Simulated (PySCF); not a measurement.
# CH5B3BrF: core binding energies at several levels of theory, part 3 of 3

PySCF 2.14.0. Atoms count from 0.

### 9 Core-electron binding energies: SCAN, X2C

Job settings and geometry (Å):

```
{"job": {"kind": "xps", "basis": "def2-TZVP"}, "charge": 0, "multiplicity": 1}
B      1.955385     0.276989     0.942105
B      0.641440     0.535103    -0.089742
F      0.587191     1.596807    -0.899163
C     -0.584515    -0.467848    -0.132439
B     -1.706477     0.160574     0.731903
Br    -1.797502    -0.192704     2.610689
H      2.920222    -0.365416     0.590811
H      1.960205     0.668880     2.086662
H     -0.909123    -0.533625    -1.185081
H     -0.278703    -1.450129     0.259790
H     -2.527357     0.931690     0.305201
```

Level: delta-SCF UKS SCAN, def2-TZVP on the ionised atom, pcseg-1 elsewhere, spin-free X2C.

Output:

```text
ground state, core basis on atom 0 (B), 139 functions
  cycle   1  E = -2814.13265842  |g| = 5.29e-01
  cycle   2  E = -2814.07014530  |g| = 8.02e-01
  cycle   3  E = -2814.19007811  |g| = 1.43e-01
  cycle   4  E = -2814.19406838  |g| = 2.95e-02
  cycle   5  E = -2814.19425870  |g| = 1.14e-02
  cycle   6  E = -2814.19429347  |g| = 2.49e-03
  cycle   7  E = -2814.19429274  |g| = 1.54e-03
  cycle   8  E = -2814.19429611  |g| = 2.77e-04
  E(ground) = -2814.34103162 Eh
hole in B 1s of atom 0
  cycle   1  E = -2806.57049714  |g| = 1.11e+00
  cycle   2  E = -2804.76496393  |g| = 1.66e+00
  cycle   3  E = -2806.72656611  |g| = 5.38e-01
  cycle   4  E = -2806.94817350  |g| = 1.68e-01
  cycle   5  E = -2806.77652493  |g| = 4.55e-01
  cycle   6  E = -2806.96504957  |g| = 1.30e-01
  cycle   7  E = -2806.92638362  |g| = 2.20e-01
  cycle   8  E = -2806.92526342  |g| = 2.22e-01
  cycle   9  E = -2806.92204791  |g| = 2.27e-01
  cycle  10  E = -2806.91182796  |g| = 2.45e-01
  cycle  11  E = -2806.91353973  |g| = 2.42e-01
  cycle  12  E = -2806.92292294  |g| = 2.26e-01
  cycle  13  E = -2806.92297287  |g| = 2.25e-01
  cycle  14  E = -2806.91445358  |g| = 2.38e-01
  cycle  15  E = -2806.96843164  |g| = 1.00e-01
  cycle  16  E = -2806.97796055  |g| = 2.24e-02
  cycle  17  E = -2806.97792770  |g| = 2.34e-02
  cycle  18  E = -2806.97791458  |g| = 2.53e-02
  cycle  19  E = -2806.97853443  |g| = 2.24e-03
  cycle  20  E = -2806.97850993  |g| = 5.77e-03
  cycle  21  E = -2806.97854171  |g| = 1.15e-03
  cycle  22  E = -2806.97854331  |g| = 1.17e-03
  cycle  23  E = -2806.97854417  |g| = 4.35e-04
  E(ion) = -2807.12378996 Eh   <S^2> = 1.2836   hole on atom = 1.000   binding energy = 196.391 eV
ground state, core basis on atom 1 (B), 139 functions
  cycle   1  E = -2814.20128949  |g| = 3.29e-02
  cycle   2  E = -2814.20117830  |g| = 3.82e-02
  cycle   3  E = -2814.20149850  |g| = 9.87e-03
  cycle   4  E = -2814.20151859  |g| = 3.07e-03
  cycle   5  E = -2814.20152232  |g| = 6.06e-04
  cycle   6  E = -2814.20151980  |g| = 1.61e-04
  E(ground) = -2814.34805029 Eh
hole in B 1s of atom 1
  cycle   1  E = -2806.53793558  |g| = 1.14e+00
  cycle   2  E = -2804.29598932  |g| = 1.93e+00
  cycle   3  E = -2806.72145348  |g| = 5.23e-01
  cycle   4  E = -2806.91558426  |g| = 1.77e-01
  cycle   5  E = -2806.91773356  |g| = 1.65e-01
  cycle   6  E = -2806.93243916  |g| = 2.50e-02
  cycle   7  E = -2806.93283266  |g| = 8.34e-03
  cycle   8  E = -2806.93286227  |g| = 8.85e-03
  cycle   9  E = -2806.93291262  |g| = 2.95e-03
  cycle  10  E = -2806.93292325  |g| = 2.59e-03
  cycle  11  E = -2806.93292903  |g| = 5.90e-04
  cycle  12  E = -2806.93292866  |g| = 2.75e-04
  E(ion) = -2807.08082728 Eh   <S^2> = 0.8145   hole on atom = 1.000   binding energy = 197.751 eV
ground state, core basis on atom 2 (F), 139 functions
  cycle   1  E = -2814.24067516  |g| = 6.47e-02
  cycle   2  E = -2814.23947793  |g| = 1.09e-01
  cycle   3  E = -2814.24110810  |g| = 1.06e-02
  cycle   4  E = -2814.24112166  |g| = 2.87e-03
  cycle   5  E = -2814.24112215  |g| = 5.57e-04
  cycle   6  E = -2814.24112441  |g| = 1.62e-04
  E(ground) = -2814.38928851 Eh
hole in F 1s of atom 2
  cycle   1  E = -2787.87236785  |g| = 2.46e+00
  cycle   2  E = -2787.38834337  |g| = 1.99e+00
  cycle   3  E = -2788.51834426  |g| = 5.64e-01
  cycle   4  E = -2788.67710305  |g| = 3.04e-01
  cycle   5  E = -2788.73644165  |g| = 9.16e-02
  cycle   6  E = -2788.74036462  |g| = 5.44e-02
  cycle   7  E = -2788.74229562  |g| = 7.31e-03
  cycle   8  E = -2788.74233129  |g| = 2.12e-03
  cycle   9  E = -2788.74232935  |g| = 4.35e-04
  E(ion) = -2788.89643008 Eh   <S^2> = 0.7557   hole on atom = 1.000   binding energy = 693.696 eV
ground state, core basis on atom 3 (C), 139 functions
  cycle   1  E = -2814.19928555  |g| = 1.17e-01
  cycle   2  E = -2814.19428079  |g| = 2.11e-01
  cycle   3  E = -2814.20136434  |g| = 8.10e-03
  cycle   4  E = -2814.20137724  |g| = 2.57e-03
  cycle   5  E = -2814.20138151  |g| = 6.74e-04
  cycle   6  E = -2814.20138017  |g| = 2.67e-04
  E(ground) = -2814.34799515 Eh
hole in C 1s of atom 3
  cycle   1  E = -2802.96643838  |g| = 1.47e+00
  cycle   2  E = -2802.17483348  |g| = 1.73e+00
  cycle   3  E = -2803.38974636  |g| = 4.88e-01
  cycle   4  E = -2803.46651567  |g| = 3.25e-01
  cycle   5  E = -2803.52007750  |g| = 5.11e-02
  cycle   6  E = -2803.52097235  |g| = 2.18e-02
  cycle   7  E = -2803.52114677  |g| = 7.44e-03
  cycle   8  E = -2803.52118358  |g| = 1.77e-03
  cycle   9  E = -2803.52118554  |g| = 6.59e-04
  cycle  10  E = -2803.52118576  |g| = 2.84e-04
  E(ion) = -2803.66495545 Eh   <S^2> = 0.7644   hole on atom = 1.000   binding energy = 290.700 eV
ground state, core basis on atom 4 (B), 139 functions
  cycle   1  E = -2814.19702716  |g| = 3.19e-02
  cycle   2  E = -2814.19657695  |g| = 4.67e-02
  cycle   3  E = -2814.19727379  |g| = 6.13e-03
  cycle   4  E = -2814.19728539  |g| = 2.45e-03
  cycle   5  E = -2814.19729061  |g| = 7.02e-04
  cycle   6  E = -2814.19728890  |g| = 1.02e-04
  E(ground) = -2814.34457844 Eh
hole in B 1s of atom 4
  cycle   1  E = -2806.53112130  |g| = 1.14e+00
  cycle   2  E = -2804.40152129  |g| = 1.94e+00
  cycle   3  E = -2806.73429308  |g| = 5.46e-01
  cycle   4  E = -2806.93166590  |g| = 1.76e-01
  cycle   5  E = -2806.94156267  |g| = 1.14e-01
  cycle   6  E = -2806.94771856  |g| = 3.66e-02
  cycle   7  E = -2806.94853468  |g| = 2.39e-02
  cycle   8  E = -2806.94904428  |g| = 1.49e-02
  cycle   9  E = -2806.94927320  |g| = 1.35e-02
  cycle  10  E = -2806.94953565  |g| = 4.84e-03
  cycle  11  E = -2806.94955274  |g| = 1.95e-03
  cycle  12  E = -2806.94955498  |g| = 1.18e-03
  cycle  13  E = -2806.94955758  |g| = 5.07e-04
  cycle  14  E = -2806.94955801  |g| = 1.45e-04
  E(ion) = -2807.09498902 Eh   <S^2> = 0.9544   hole on atom = 1.000   binding energy = 197.271 eV
```

Run time: 52 s. Hardware: 1 thread of Arm Neoverse N1, shared host; peak memory 0.54 GiB.

Binding energies by hole, beside the orbital energy of the ground state; the difference holds orbital relaxation and, for a density functional, its self-interaction error:

```csv
hole,stands for,environment,ΔSCF (eV),−ε (eV),⟨S²⟩
B1s on B0,B0,"boron bonded to B, 2 H",196.39 (doubtful),180.5,1.284
B1s on B1,B1,"boron bonded to C, B, F",197.75,181.6,0.815
F1s on F2,F2,fluorine bonded to B,693.70,667.2,0.756
C1s on C3,C3,sp3 CH2 bonded to 2 B,290.70,273.3,0.764
B1s on B4,B4,"boron bonded to C, Br, H",197.27 (doubtful),181.7,0.954
```

Doubtful: the ion did not converge, its hole moved, or its ⟨S²⟩ is well above 0.75.

### 10 Core holes by ΔSCF: SCAN, non-relativistic

Settings changed since step 9:

```diff
@@ -1,2 +1,2 @@
-{"job": {"kind": "xps", "basis": "def2-TZVP"}, "charge": 0, "multiplicity": 1}
+{"job": {"kind": "xps", "x2c": false}, "charge": 0, "multiplicity": 1}
 B      1.955385     0.276989     0.942105
```

With the program's defaults for keys left out, this is: delta-SCF UKS SCAN, pcX-2 on the ionised atom, pcseg-1 elsewhere, non-relativistic.

Output:

```text
ground state, core basis on atom 0 (B), 153 functions
  cycle   1  E = -2789.21838766  |g| = 5.19e-01
  cycle   2  E = -2789.15545085  |g| = 7.87e-01
  cycle   3  E = -2789.27339802  |g| = 1.32e-01
  cycle   4  E = -2789.27670800  |g| = 3.23e-02
  cycle   5  E = -2789.27693819  |g| = 1.17e-02
  cycle   6  E = -2789.27697675  |g| = 2.81e-03
  cycle   7  E = -2789.27698009  |g| = 1.64e-03
  cycle   8  E = -2789.27697966  |g| = 2.34e-04
  E(ground) = -2789.42192489 Eh
hole in B 1s of atom 0
  cycle   1  E = -2781.65469677  |g| = 1.14e+00
  cycle   2  E = -2779.75154931  |g| = 1.87e+00
  cycle   3  E = -2781.87558774  |g| = 4.80e-01
  cycle   4  E = -2781.69157927  |g| = 6.33e-01
  cycle   5  E = -2782.02810175  |g| = 1.79e-01
  cycle   6  E = -2781.91935877  |g| = 4.10e-01
  cycle   7  E = -2781.97304229  |g| = 3.14e-01
  cycle   8  E = -2781.99508689  |g| = 2.77e-01
  cycle   9  E = -2782.00555087  |g| = 2.59e-01
  cycle  10  E = -2781.99445800  |g| = 2.78e-01
  cycle  11  E = -2781.99068085  |g| = 2.84e-01
  cycle  12  E = -2781.99212856  |g| = 2.82e-01
  cycle  13  E = -2781.99211603  |g| = 2.82e-01
  cycle  14  E = -2782.02873810  |g| = 2.17e-01
  cycle  15  E = -2782.03542473  |g| = 2.03e-01
  cycle  16  E = -2782.01138679  |g| = 2.30e-01
  cycle  17  E = -2782.06118294  |g| = 1.16e-01
  cycle  18  E = -2782.03852903  |g| = 1.98e-01
  cycle  19  E = -2782.07652871  |g| = 3.80e-02
  cycle  20  E = -2782.07775345  |g| = 1.25e-02
  cycle  21  E = -2782.07785535  |g| = 5.14e-03
  cycle  22  E = -2782.07783226  |g| = 6.83e-03
  cycle  23  E = -2782.07786301  |g| = 3.95e-03
  cycle  24  E = -2782.07787221  |g| = 2.08e-03
  cycle  25  E = -2782.07787661  |g| = 6.27e-04
  cycle  26  E = -2782.07787775  |g| = 1.19e-04
  E(ion) = -2782.22079291 Eh   <S^2> = 1.2956   hole on atom = 1.000   binding energy = 195.953 eV
ground state, core basis on atom 1 (B), 153 functions
  cycle   1  E = -2789.28313415  |g| = 4.38e-02
  cycle   2  E = -2789.28301173  |g| = 3.97e-02
  cycle   3  E = -2789.28331774  |g| = 1.66e-02
  cycle   4  E = -2789.28335793  |g| = 6.56e-03
  cycle   5  E = -2789.28336783  |g| = 7.82e-04
  cycle   6  E = -2789.28336922  |g| = 1.66e-04
  E(ground) = -2789.42816824 Eh
hole in B 1s of atom 1
  cycle   1  E = -2781.62001030  |g| = 1.16e+00
  cycle   2  E = -2779.21797381  |g| = 2.14e+00
  cycle   3  E = -2781.86114678  |g| = 4.68e-01
  cycle   4  E = -2781.95051639  |g| = 3.36e-01
  cycle   5  E = -2782.01546979  |g| = 1.51e-01
  cycle   6  E = -2782.02698093  |g| = 5.48e-02
  cycle   7  E = -2782.02802826  |g| = 2.55e-02
  cycle   8  E = -2782.02837480  |g| = 1.22e-02
  cycle   9  E = -2782.02848759  |g| = 2.19e-03
  cycle  10  E = -2782.02849643  |g| = 1.93e-03
  cycle  11  E = -2782.02849864  |g| = 1.25e-03
  cycle  12  E = -2782.02849871  |g| = 4.40e-04
  E(ion) = -2782.17368878 Eh   <S^2> = 0.8351   hole on atom = 1.000   binding energy = 197.404 eV
ground state, core basis on atom 2 (F), 153 functions
  cycle   1  E = -2789.32501777  |g| = 7.28e-02
  cycle   2  E = -2789.32409308  |g| = 9.70e-02
  cycle   3  E = -2789.32530461  |g| = 2.23e-02
  cycle   4  E = -2789.32536752  |g| = 3.15e-03
  cycle   5  E = -2789.32537132  |g| = 8.29e-04
  cycle   6  E = -2789.32536904  |g| = 2.01e-04
  E(ground) = -2789.47170642 Eh
hole in F 1s of atom 2
  cycle   1  E = -2762.98239551  |g| = 2.57e+00
  cycle   2  E = -2762.48619459  |g| = 2.24e+00
  cycle   3  E = -2763.68729668  |g| = 5.25e-01
  cycle   4  E = -2763.77314591  |g| = 3.75e-01
  cycle   5  E = -2763.87046877  |g| = 8.92e-02
  cycle   6  E = -2763.87357564  |g| = 6.57e-02
  cycle   7  E = -2763.87642905  |g| = 7.63e-03
  cycle   8  E = -2763.87646340  |g| = 2.21e-03
  cycle   9  E = -2763.87646729  |g| = 5.10e-04
  cycle  10  E = -2763.87646555  |g| = 2.03e-04
  E(ion) = -2764.02843561 Eh   <S^2> = 0.7563   hole on atom = 1.000   binding energy = 692.347 eV
ground state, core basis on atom 3 (C), 153 functions
  cycle   1  E = -2789.28256215  |g| = 1.24e-01
  cycle   2  E = -2789.27747855  |g| = 2.13e-01
  cycle   3  E = -2789.28466619  |g| = 1.12e-02
  cycle   4  E = -2789.28467864  |g| = 8.42e-03
  cycle   5  E = -2789.28469208  |g| = 9.31e-04
  cycle   6  E = -2789.28469510  |g| = 2.87e-04
  E(ground) = -2789.42882014 Eh
hole in C 1s of atom 3
  cycle   1  E = -2778.05163093  |g| = 1.51e+00
  cycle   2  E = -2777.22661980  |g| = 1.87e+00
  cycle   3  E = -2778.51674892  |g| = 4.45e-01
  cycle   4  E = -2778.55996845  |g| = 3.42e-01
  cycle   5  E = -2778.62089291  |g| = 5.45e-02
  cycle   6  E = -2778.62192274  |g| = 1.72e-02
  cycle   7  E = -2778.62197345  |g| = 1.17e-02
  cycle   8  E = -2778.62204499  |g| = 2.15e-03
  cycle   9  E = -2778.62205124  |g| = 6.50e-04
  cycle  10  E = -2778.62205064  |g| = 2.94e-04
  E(ion) = -2778.76364973 Eh   <S^2> = 0.7655   hole on atom = 1.000   binding energy = 290.214 eV
ground state, core basis on atom 4 (B), 153 functions
  cycle   1  E = -2789.27894633  |g| = 4.20e-02
  cycle   2  E = -2789.27853204  |g| = 4.47e-02
  cycle   3  E = -2789.27911830  |g| = 1.46e-02
  cycle   4  E = -2789.27918033  |g| = 3.44e-03
  cycle   5  E = -2789.27918496  |g| = 9.45e-04
  cycle   6  E = -2789.27918961  |g| = 1.71e-04
  E(ground) = -2789.42469987 Eh
hole in B 1s of atom 4
  cycle   1  E = -2781.61335091  |g| = 1.16e+00
  cycle   2  E = -2779.38330157  |g| = 2.13e+00
  cycle   3  E = -2781.89524046  |g| = 4.58e-01
  cycle   4  E = -2781.95969559  |g| = 3.63e-01
  cycle   5  E = -2782.03195394  |g| = 1.42e-01
  cycle   6  E = -2782.04288269  |g| = 6.68e-02
  cycle   7  E = -2782.04615626  |g| = 2.79e-02
  cycle   8  E = -2782.04637661  |g| = 2.41e-02
  cycle   9  E = -2782.04685650  |g| = 1.08e-02
  cycle  10  E = -2782.04702432  |g| = 5.05e-03
  cycle  11  E = -2782.04705668  |g| = 2.24e-03
  cycle  12  E = -2782.04705963  |g| = 1.14e-03
  cycle  13  E = -2782.04706193  |g| = 3.95e-04
  E(ion) = -2782.19005220 Eh   <S^2> = 0.9704   hole on atom = 1.000   binding energy = 196.865 eV
```

Wall time 55 s (1 thread of Arm Neoverse N1, shared host); peak memory 0.56 GiB.

The holes in one table. −ε is the ground-state orbital energy:

```csv
hole,stands for,environment,ΔSCF (eV),−ε (eV),⟨S²⟩
B1s on B0,B0,"boron bonded to B, 2 H",195.95 (doubtful),180.5,1.296
B1s on B1,B1,"boron bonded to C, B, F",197.40,181.6,0.835
F1s on F2,F2,fluorine bonded to B,692.35,666.5,0.756
C1s on C3,C3,sp3 CH2 bonded to 2 B,290.21,273.3,0.766
B1s on B4,B4,"boron bonded to C, Br, H",196.86 (doubtful),181.7,0.970
```

Doubtful: the ion did not converge, its hole moved, or its ⟨S²⟩ is well above 0.75. Rows just under that mark are hardly safer.

### 11 Results

This closing draws on all 3 parts.

```
                                                                      quantity                               value
                                                                   point group                                  C1
                                          rotational constants (main isotopes)                4.58, 0.97, 0.88 GHz
                  B1s binding energies, SCAN/pcX-2 (standing for 1 of 3 atoms)                        B1 197.44 eV
                                              F1s binding energies, SCAN/pcX-2                        F2 692.99 eV
                                              C1s binding energies, SCAN/pcX-2                        C3 290.32 eV
                 B1s binding energies, B3LYP/pcX-2 (standing for 2 of 3 atoms)             B1 197.79, B4 197.27 eV
                                             F1s binding energies, B3LYP/pcX-2                        F2 692.69 eV
                                             C1s binding energies, B3LYP/pcX-2                        C3 290.34 eV
                  B1s binding energies, PBE0/pcX-2 (standing for 2 of 3 atoms)             B1 197.20, B4 196.69 eV
                                              F1s binding energies, PBE0/pcX-2                        F2 692.09 eV
                                              C1s binding energies, PBE0/pcX-2                        C3 289.87 eV
                   B1s binding energies, PBE/pcX-2 (standing for 1 of 3 atoms)                        B1 196.53 eV
                                               F1s binding energies, PBE/pcX-2                        F2 691.80 eV
                                               C1s binding energies, PBE/pcX-2                        C3 289.47 eV
                                                B1s binding energies, HF/pcX-2  B1 197.88, B4 197.60, B0 196.57 eV
                                                F1s binding energies, HF/pcX-2                        F2 692.22 eV
                                                C1s binding energies, HF/pcX-2                        C3 290.10 eV
                  B1s binding energies, SCAN/pcX-1 (standing for 1 of 3 atoms)                        B1 197.45 eV
                                              F1s binding energies, SCAN/pcX-1                        F2 693.22 eV
                                              C1s binding energies, SCAN/pcX-1                        C3 290.31 eV
              B1s binding energies, SCAN/def2-TZVP (standing for 1 of 3 atoms)                        B1 197.75 eV
                                          F1s binding energies, SCAN/def2-TZVP                        F2 693.70 eV
                                          C1s binding energies, SCAN/def2-TZVP                        C3 290.70 eV
B1s binding energies, SCAN/pcX-2, non-relativistic (standing for 1 of 3 atoms)                        B1 197.40 eV
                            F1s binding energies, SCAN/pcX-2, non-relativistic                        F2 692.35 eV
                            C1s binding energies, SCAN/pcX-2, non-relativistic                        C3 290.21 eV
```

In words: Single values in the summary come from the first sound run of each kind (SCAN/pcX-2), which need not be the best level. The start of the PBE0/def2-SVP relaxation was shaken at random by about 0.01 Å, so part of the energy gained, and of the first lengths quoted, undoes that. Over 6 steps the energy fell by 0.149 eV; of the close pairs, B0–H6 changed most, 1.152 to 1.211 Å. At B3LYP/pcX-2: B1 (boron bonded to C, B, F) binds its B1s electron 0.53 eV more tightly than B4 (boron bonded to C, Br, H). Only 2 of the 3 B atoms are covered by sound results. At PBE0/pcX-2: The B1s levels kept as sound span 0.50 eV, from B4 (boron bonded to C, Br, H) up to B1 (boron bonded to C, B, F). At HF/pcX-2: B1 (boron bonded to C, B, F) binds its B1s electron 1.31 eV more tightly than B0 (boron bonded to B, 2 H).
